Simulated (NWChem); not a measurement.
# RbNa (SMILES [Na][Rb]) at BB1K/jorge-DZP-DKH (DKH2, SMD dmf)

Wanted: the energy of RbNa. 

The calculation is run with NWChem 7.3.0.

## 1. Starting point

The species is RbNa (2 atoms), meant as a singlet with charge 0. SMILES: `[Na][Rb]`. Geometry: a GFN2-xTB relaxation, a rough one for these elements and not checked as a minimum.

Bond lengths: Na1–Rb2 3.278 Å.

## 2. The energy at BB1K/jorge-DZP-DKH (DKH2, SMD dmf)

The input, narb.nw:

```
START narb
TITLE "NaRb BB1K"
memory stack 880 mb heap 220 mb global 1100 mb

GEOMETRY noautosym nocenter
zmatrix
  Na
  Rb 1 3.27808
end
END

BASIS spherical bse
* library jorge-DZP-DKH
END

RELATIVISTIC
douglas-kroll dkh
END

COSMO
do_cosmo_smd true
solvent dmf
END

DFT
xc bb1k
grid fine
convergence energy 1e-09 density 1e-07 lshift 0.3
iterations 200
print medium
END

TASK dft energy
```

Command:

```console
$ nwchem narb.nw > narb.out
```

Log:

```text
[...]
          Wavefunction type:  closed shell.
          No. of atoms     :     2
          No. of electrons :    48
[...]
          Charge           :     0
          Spin multiplicity:     1
[...]
          AO basis - number of functions:    60
[...]
              XC Information
              --------------
                         BB1K Method XC Functional
                     Hartree-Fock (Exact) Exchange  0.420
                    Becke 1988 Exchange Functional  0.580
                         B95 Correlation Potential  1.000
[...]
 d= 0,ls=0.0,diis     1  -3143.4364260733 -3.21D+03  1.02D-02  5.51D+00     6.5
[...]
 d= 0,ls=0.0,diis    11  -3143.4498983285  1.41D-11  2.85D-08  4.73D-15    63.9
         Total DFT energy =    -3143.449898328498
      One electron energy =    -4492.084563637423
           Coulomb energy =     1399.270475849363
    Exchange-Corr. energy =     -116.533611897360
 Nuclear repulsion energy =       65.701612023769
             COSMO energy =        0.196189333153
[...]
```

Wall time 65 s (1 thread of Intel Xeon Platinum 8259CL at 2.50GHz (Skylake/Cascade Lake), shared host); peak memory 0.11 GiB.

## 3. Results

At BB1K/jorge-DZP-DKH (DKH2, SMD dmf):

| quantity | value |
| --- | --- |
| total energy | -3143.44990 Eh |
| dipole moment | 6.85 D |
| HOMO energy | -3.70 eV |
| LUMO energy | -0.61 eV |
| HOMO–LUMO gap | 3.09 eV |
| solvent term in the energy | -1.7 kJ/mol |
